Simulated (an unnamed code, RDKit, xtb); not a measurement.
# C4H9N2PSi: ranking a sample of isomers

A sample of isomers of C4H9N2PSi is drawn. Aim: find which of them has the lowest free energy at 298.15 K, then its properties. The sample is small against all isomers, and the most stable one of this formula need not be in it.

The funnel: GFN2-xTB relaxations, single points with a density functional, relaxations at r2SCAN-D4/def2-SVP, harmonic vibrations (at GFN2-xTB), and a last energy at a higher level. All values are calculated.

## (1) Drawing up candidates

Isomers were taken from a list of plausible structures; this is a sample, not all of them. That gives 5 candidates.

```csv
label,SMILES,spin
c104,C=N[Si@](N)(P)C#CC,singlet
c196,C=C(C=N)/C=N/[SiH2]P,singlet
c474,C[Si@H](P)n1ccnc1,singlet
c521,C=NC1=CC[Si@]1(N)P,singlet
c957,C[SiH](C)n1cpcn1,singlet
```

Candidates are built by distance geometry, with a force field where one applies, in up to four conformers (letters a to d).

**Question.** With final energies at CCSD(T)/def2-SVP + MP2/def2-TZVPP - MP2/def2-SVP, which structure will this search put lowest in free energy, and by what margin?

| quantity | value |
| --- | --- |
| lowest structure found | C[Si@H](P)n1ccnc1, singlet |
| next finalist | C[SiH](C)n1cpcn1, singlet, 5.3 kcal/mol higher in G |
| share at equilibrium, among the finalists | 100.0 % |

The lowest structure found is `C[Si@H](P)n1ccnc1`. Among the finalists first place is clear (5.3 kcal/mol); structures outside the list aren't covered. r2SCAN-D4/def2-SVP, r2SCAN-D4/def2-SVP, relaxed, HF/def2-SVP and MP2/def2-SVP already put its bonding pattern lowest among the structures in one piece. One minimum inside the window was never screened. The search is not exhaustive (a finite list of starts, one conformer a finalist), so a lower isomer can't be ruled out. Only 5 drawn patterns were tried, so whole families of isomers are missing, and the result ranks this sample alone. The lowest isomer need not be the one that is made and kept in a bottle, which depends on barriers.

One program was a development build of the unnamed code.
